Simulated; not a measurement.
# C₂H₇AlGe, SMILES C[CH]1[AlH][GeH2]1: energies of removing a hydrogen

Program: the Python package of the program (0.2.0).

Run as a notebook:

**Cell 1**
```python
import dft as az
```

**Cell 2**
```python
BASIS_SET = "cc-pVDZ"
FUNCTIONAL = "CAM-B3LYP"
```

**Cell 3**
```python
def energy_of(molecule, charge=0, unpaired=0):
    calc = molecule.calculation().basis(gaussian=BASIS_SET).functional(FUNCTIONAL)
    if charge:
        calc = calc.charge(charge)
    if unpaired:
        calc = calc.spin("collinear", total=unpaired)
    return calc.run(threads=1).report["free_energy_ev"]

def without(molecule, index):
    rest = az.Crystal.molecule()
    for i, site in enumerate(molecule.cartesian_sites):
        if i != index:
            rest = rest.atom(site.symbol, site.position_ang)
    return rest
```

**Cell 4**
```python
geometry = (
    az.Crystal.molecule()
    .atom("C", (-0.7418, 1.2026, -0.2426))
    .atom("C", (-0.6187, -0.2533, -0.042))
    .atom("Al", (0.3981, -0.7477, 1.5106))
    .atom("Ge", (1.0585, -0.9428, -0.904))
    .atom("H", (0.1646, 1.7905, -0.1148))
    .atom("H", (-1.1424, 1.449, -1.292))
    .atom("H", (-1.5242, 1.6376, 0.4587))
    .atom("H", (-1.4893, -0.8351, -0.2393))
    .atom("H", (0.7127, -0.8834, 3.1318))
    .atom("H", (2.1869, 0.0031, -1.0994))
    .atom("H", (1.0609, -2.4775, -1.1465))
)
```

**Cell 5**
```python
whole = energy_of(geometry, 0)
hydrogen = energy_of(az.Crystal.molecule().atom("H", (0, 0, 0)), 0, 1)
print(f"E(molecule) = {whole:.5f} eV, E(H) = {hydrogen:.5f} eV")
for index in [6, 7, 8]:
    radical = energy_of(without(geometry, index), 0, 1)
    print(f"H{index}: homolysis {(radical + hydrogen - whole):.3f} eV")
```
Output:
```text
E(molecule) = -65301.46533 eV, E(H) = -13.54839 eV
H6: homolysis 4.519 eV
H7: homolysis 4.127 eV
H8: homolysis 2.817 eV
```

Caveats:
- Total energies depend on the basis set; only differences at equal settings carry meaning.
- The geometry is a force-field or estimated start, not a minimum of this method, and the basis set is short of its limit. All parts are taken at fixed geometry, without zero-point energy.
- Timing: 44 s on 1 thread of Arm Neoverse V2, with other jobs on the host, peak memory 0.46 GiB.
